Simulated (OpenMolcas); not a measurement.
# Fe⁴⁺ among point charges: CASSCF and CASPT2 levels and susceptibility

How does a field of 6 point charges split the states of Fe⁴⁺, and what χT follows?

Method: state-averaged CASSCF and CASPT2, spin-orbit coupling by RASSI with atomic mean-field integrals. Code: OpenMolcas 26.06.

**1. The atom as given**

| Quantity | Value |
| --- | --- |
| Species | Fe⁴⁺ (iron, Z = 26, 22 electrons) |
| Basis | ANO-RCC-VTZP [6s5p3d2f1g], 59 functions |
| Scalar Hamiltonian | DKH2, point nucleus |
| Inactive shells | 1s 2s 2p 3s 3p |
| Active space | 4 electrons in 5 orbitals (3d) |
| Some configurations of this space | 3d⁴ |
| Orbitals | optimised for each spin and parity, averaged over all roots |

The outer shells:

3d4
```
3d [↑ ][↑ ][↑ ][↑ ][  ]
```

The ion sits among 6 point charges of -1.6 e arranged as an octahedron (Oh), 1.75 Å from the ion.

The work runs as a chain of OpenMolcas steps in one folder; each step below is one input file. Labels, J, g values, rates, χT and fits are worked out afterwards by a script from the matrices that RASSI stores. The input lists half of the charges; inversion (Group=XYZ) makes the rest.

**2. Basis and integrals**

Input file a.inp:

```
&GATEWAY
Coord
1

Fe 0.0 0.0 0.0
Basis=ANO-RCC-VTZP
Group=XYZ
NoMove
AngMom=0.0 0.0 0.0
AMFI
XField
3 Angstrom 0
1.750000 0.000000 0.000000 -1.600000
0.000000 1.750000 0.000000 -1.600000
0.000000 0.000000 1.750000 -1.600000
&SEWARD
```

On the command line:

```console
OMP_NUM_THREADS=1 MOLCAS_MEM=1689 MOLCAS_PROJECT=a pymolcas a.inp > a.log
```

The program printed:

```text
Basis set label: FE.ANO-RCC...6S5P3D2F1G.

      Electronic valence basis set:
      ------------------
      Associated Effective Charge  26.000000 au
      Associated Actual Charge     26.000000 au
      Nuclear Model: Point charge

      Shell  nPrim  nBasis  Cartesian Spherical Contaminant
         s      21       6        X
         p      15       5        X
         d      10       3                 X
         f       6       2                 X
         g       4       1                 X
                  Relativistic Douglas-Kroll-Hess integrals:
                    - DKH order of Hamiltonian: 2
                    - DKH order of Properties : 0
                  Atomic mean-field integrals
```

**3. Reference wave functions, quintets of even parity, 5 roots**

Input file a.inp:

```
&RASSCF
FileOrb=start.orb
Symmetry=1
Spin=5
nActEl=4 0 0
Inactive=3 6
Ras2=5 0
CIRoot=5 5 1
SDav=5
CIMx=300
Iter=120 100
PrWF=0.3
OrbListing=Nothing
MaxOrb=0
>>> COPY $Project.JobIph JOB001
```

On the command line:

```console
OMP_NUM_THREADS=1 MOLCAS_MEM=1689 MOLCAS_PROJECT=a pymolcas a.inp > a.log
```

start.orb holds the contracted functions of the basis, ordered by shell, or the orbitals of the step before.

The program printed, cut to the lines that bear on the results:

```text
[...]
      Number of active orbitals                  5
[...]
      Spin quantum number                      2.0
[...]
      Active orbitals                            5   0
[...]
      Number of CSFs                             5
      Number of root(s) required                 5
[...]
      Convergence after  8 iterations
[...]
      Natural orbitals and occupation numbers for root  1
      sym 1:   1.000000   1.000000   1.000000   1.000000   0.000000
      Natural orbitals and occupation numbers for root  2
      sym 1:   1.000000   1.000000  -0.000000   1.000000   1.000000
      Natural orbitals and occupation numbers for root  3
      sym 1:   0.000000   1.000000   1.000000   1.000000   1.000000
::    RASSCF root number  1 Total energy:  -1279.12319270
::    RASSCF root number  2 Total energy:  -1279.12319270
::    RASSCF root number  3 Total energy:  -1279.10828903
::    RASSCF root number  4 Total energy:  -1279.10828903
::    RASSCF root number  5 Total energy:  -1279.10828903
```

**4. CASSCF: triplets of even parity, 45 roots**

Input file a.inp:

```
&RASSCF
FileOrb=start.orb
Symmetry=1
Spin=3
nActEl=4 0 0
Inactive=3 6
Ras2=5 0
CIRoot=45 45 1
SDav=45
CIMx=300
Iter=120 100
PrWF=0.3
OrbListing=Nothing
MaxOrb=0
>>> COPY $Project.JobIph JOB002
```

On the command line:

```console
OMP_NUM_THREADS=1 MOLCAS_MEM=1689 MOLCAS_PROJECT=a pymolcas a.inp > a.log
```

The program printed, cut to the lines that bear on the results:

```text
[...]
      Number of active orbitals                  5
[...]
      Spin quantum number                      1.0
[...]
      Active orbitals                            5   0
[...]
      Number of CSFs                            45
      Number of root(s) required                45
[...]
      Convergence after  7 iterations
[...]
      Natural orbitals and occupation numbers for root  1
      sym 1:   0.995010   1.590307   0.125668   0.998751   0.290263
      Natural orbitals and occupation numbers for root  2
      sym 1:   1.590150   0.994534   0.290620   0.999256   0.125440
      Natural orbitals and occupation numbers for root  3
      sym 1:   0.995944   0.998181   0.293584   1.588693   0.123598
::    RASSCF root number  1 Total energy:  -1279.00724425
::    RASSCF root number  2 Total energy:  -1279.00724425
::    RASSCF root number  3 Total energy:  -1279.00724425
[...]
::    RASSCF root number 27 Total energy:  -1278.96011395
::    RASSCF root number 28 Total energy:  -1278.95128151
::    RASSCF root number 29 Total energy:  -1278.95128151
::    RASSCF root number 30 Total energy:  -1278.95128151
```

**5. Reference wave functions, singlets of even parity, 50 roots**

Input file a.inp:

```
&RASSCF
FileOrb=start.orb
Symmetry=1
Spin=1
nActEl=4 0 0
Inactive=3 6
Ras2=5 0
CIRoot=50 50 1
SDav=50
CIMx=300
Iter=120 100
PrWF=0.3
OrbListing=Nothing
MaxOrb=0
>>> COPY $Project.JobIph JOB003
```

On the command line:

```console
OMP_NUM_THREADS=1 MOLCAS_MEM=1689 MOLCAS_PROJECT=a pymolcas a.inp > a.log
```

The program printed, cut to the lines that bear on the results:

```text
[...]
      Number of active orbitals                  5
[...]
      Spin quantum number                      0.0
[...]
      Active orbitals                            5   0
[...]
      Number of CSFs                            50
      Number of root(s) required                50
[...]
      Convergence after  6 iterations
[...]
      Natural orbitals and occupation numbers for root  1
      sym 1:   1.166331   0.825751   0.271091   1.621976   0.114850
      Natural orbitals and occupation numbers for root  2
      sym 1:   1.585966   0.926447   0.100059   1.060281   0.327247
      Natural orbitals and occupation numbers for root  3
      sym 1:   1.075823   0.279748   0.110764   1.627855   0.905809
::    RASSCF root number  1 Total energy:  -1278.94679376
::    RASSCF root number  2 Total energy:  -1278.94679376
::    RASSCF root number  3 Total energy:  -1278.94679376
[...]
::    RASSCF root number 27 Total energy:  -1278.86827688
::    RASSCF root number 28 Total energy:  -1278.86827688
::    RASSCF root number 29 Total energy:  -1278.83929151
::    RASSCF root number 30 Total energy:  -1278.83929151
```

**6. RASSI: spin-orbit coupling between the states**

Input file a.inp:

```
&RASSI
NrOfJobIphs=3 5 45 50
1 2 3 4 5
1 2 3 4 5 6 7 8 9 10 11 12 13 14 15 16 17 18 19 20 21 22 23 24 25 26 27
28 29 30 31 32 33 34 35 36 37 38 39 40 41 42 43 44 45
1 2 3 4 5 6 7 8 9 10 11 12 13 14 15 16 17 18 19 20 21 22 23 24 25 26 27
28 29 30 31 32 33 34 35 36 37 38 39 40 41 42 43 44 45 46 47 48 49 50
IphNames
JOB001
JOB002
JOB003
EJob
SpinOrbit
DIPRint=1.0
SOCoupling=1000.0
Subsets=2
Property=9
'ANGMOM' 1 'ANGMOM' 2 'ANGMOM' 3 'MLTPL  1' 1 'MLTPL  1' 2 'MLTPL  1' 3
'AMFI' 1 'AMFI' 2 'AMFI' 3
SOProperty=3
'ANGMOM' 1 'ANGMOM' 2 'ANGMOM' 3
```

The program printed, cut to the lines that bear on the results:

```text
SPIN-FREE ENERGIES:
  (Shifted by EMIN (a.u.) =      -1279.1231926973)
 SF State       Relative EMIN(au)   Rel lowest level(eV)    D:o, cm**(-1)      L_eff
     1             0.0000000000        0.0000000000              0.0000         2.0
     2             0.0000000000        0.0000000000              0.0000         2.0
     3             0.0149036667        0.4055494319           3270.9768         2.0
     4             0.0149036667        0.4055494319           3270.9768         2.0
     5             0.0149036667        0.4055494319           3270.9768         2.0
     6             0.1159484454        3.1551179328          25447.7423         4.6
     7             0.1159484454        3.1551179328          25447.7423         4.6
     8             0.1159484454        3.1551179328          25447.7423         4.6
     9             0.1234433401        3.3590644069          27092.6816         5.0
    10             0.1234433401        3.3590644069          27092.6816         5.0
[...]
Eigenvalues of complex Hamiltonian:
   -----------------------------------
  (Shifted by EMIN (a.u.) =      -1279.1231926973)
 SO State       Relative EMIN(au)   Rel lowest level(eV)    D:o, cm**(-1)     J-value
     1            -0.0008928223        0.0000000000              0.0000         1.8
     2            -0.0006677370        0.0061248818             49.4005         2.2
     3            -0.0006677370        0.0061248818             49.4005         2.2
     4            -0.0006677370        0.0061248818             49.4005         1.5
     5            -0.0004385307        0.0123619044             99.7055         2.3
     6            -0.0004385307        0.0123619044             99.7055         2.0
     7            -0.0002666652        0.0170386026            137.4256         2.2
     8            -0.0002666652        0.0170386026            137.4256         2.3
     9            -0.0002666652        0.0170386026            137.4256         2.3
    10            -0.0000874811        0.0219144507            176.7520         2.4
    11             0.0136122309        0.3947026044           3183.4912         2.0
[...]
```

These steps took 21 s in all on 1 thread of Arm Neoverse V2, shared host.

States without spin-orbit coupling:

| state | degeneracy | E (cm-1) | free-ion L (%) |
| --- | --- | --- | --- |
| 5E | 2 | 0 | D (100) |
| 5T2 | 3 | 3271 | D (100) |
| 3T1 | 3 | 25448 | H (79) |
| 3E | 2 | 27093 | H (99) |
| 3T2 | 3 | 28617 | H (80) |
| 3T1 | 3 | 28669 | H (57) |
| 3A2 | 1 | 31106 | F (100) |
| 3T1 | 3 | 31318 | H (48) |
| 3T2 | 3 | 32730 | F (74) |
| 3A1 | 1 | 33443 | G (100) |
| 3E | 2 | 35192 | G (97) |
| 3T1 | 3 | 35239 | G (58) |
| 3T1 | 3 | 35792 | P (35) |
| 3T2 | 3 | 37730 | G (92) |
| 1T2 | 3 | 38715 | I (71) |
| 1E | 2 | 38724 | I (91) |
| 1A2 | 1 | 40379 | I (100) |
| 1T2 | 3 | 41223 | G (51) |
| 1A1 | 1 | 41428 | I (58) |
| 1T1 | 3 | 41821 | I (65) |
| 1T2 | 3 | 43687 | I (79) |
| 3E | 2 | 44367 | D (98) |
| 1E | 2 | 44893 | G (93) |
| 3T2 | 3 | 45890 | D (99) |

With spin-orbit coupling:

```json
{"E (cm-1)": "0.0", "Degeneracy": "1", "Label": "A1", "2S+1": "5"}
{"E (cm-1)": "49.4", "Degeneracy": "3", "Label": "T1", "2S+1": "5"}
{"E (cm-1)": "99.7", "Degeneracy": "2", "Label": "E", "2S+1": "5"}
{"E (cm-1)": "137.4", "Degeneracy": "3", "Label": "T2", "2S+1": "5"}
{"E (cm-1)": "176.8", "Degeneracy": "1", "Label": "A2", "2S+1": "5"}
{"E (cm-1)": "3183", "Degeneracy": "3", "Label": "T2", "2S+1": "5"}
{"E (cm-1)": "3229", "Degeneracy": "3", "Label": "T1", "2S+1": "5"}
{"E (cm-1)": "3295", "Degeneracy": "1", "Label": "A1", "2S+1": "5"}
{"E (cm-1)": "3610", "Degeneracy": "3", "Label": "T1", "2S+1": "5"}
{"E (cm-1)": "3633", "Degeneracy": "2", "Label": "E", "2S+1": "5"}
{"E (cm-1)": "3857", "Degeneracy": "3", "Label": "T2", "2S+1": "5"}
{"E (cm-1)": "25494", "Degeneracy": "3", "Label": "T2", "2S+1": "3"}
{"E (cm-1)": "25539", "Degeneracy": "2", "Label": "E", "2S+1": "3"}
{"E (cm-1)": "25578", "Degeneracy": "1", "Label": "A1", "2S+1": "3"}
{"E (cm-1)": "25625", "Degeneracy": "3", "Label": "T1", "2S+1": "3"}
{"E (cm-1)": "27220", "Degeneracy": "3", "Label": "T1", "2S+1": "3"}
{"E (cm-1)": "27234", "Degeneracy": "3", "Label": "T2", "2S+1": "3"}
{"E (cm-1)": "27905", "Degeneracy": "1", "Label": "A1", "2S+1": "3"}
{"E (cm-1)": "28370", "Degeneracy": "3", "Label": "T1", "2S+1": "3"}
{"E (cm-1)": "28558", "Degeneracy": "2", "Label": "E", "2S+1": "3"}
{"E (cm-1)": "28674", "Degeneracy": "3", "Label": "T1", "2S+1": "3"}
{"E (cm-1)": "28884", "Degeneracy": "3", "Label": "T2", "2S+1": "3"}
{"E (cm-1)": "29022", "Degeneracy": "1", "Label": "A2", "2S+1": "3"}
{"E (cm-1)": "29294", "Degeneracy": "3", "Label": "T2", "2S+1": "3"}
```

The table of states holds 24 of 43 computed; the rest, higher up, is left out.

Powder χT (cm³ K/mol): 0.12 at 2 K, 0.29 at 5 K, 0.58 at 10 K, 1.11 at 20 K, 1.89 at 50 K, 2.27 at 100 K, 2.40 at 150 K, 2.47 at 200 K, 2.51 at 250 K, 2.55 at 300 K.

Orbitals of the lowest block (energies include the constant potential of the surroundings):

```
shell     space  energy (hartree)  mean occupation  ⟨r²⟩ (bohr²)
   1s  inactive         -263.0182            2.000       0.00455
   2s  inactive          -31.8304            2.000        0.0830
   2p  inactive          -26.8971            6.000        0.0677
   3s  inactive           -3.5084            2.000         0.747
   3p  inactive           -1.9898            6.000         0.813
   3d      RAS2                              4.000          1.05
```

(Continued in part 2 of 2.)
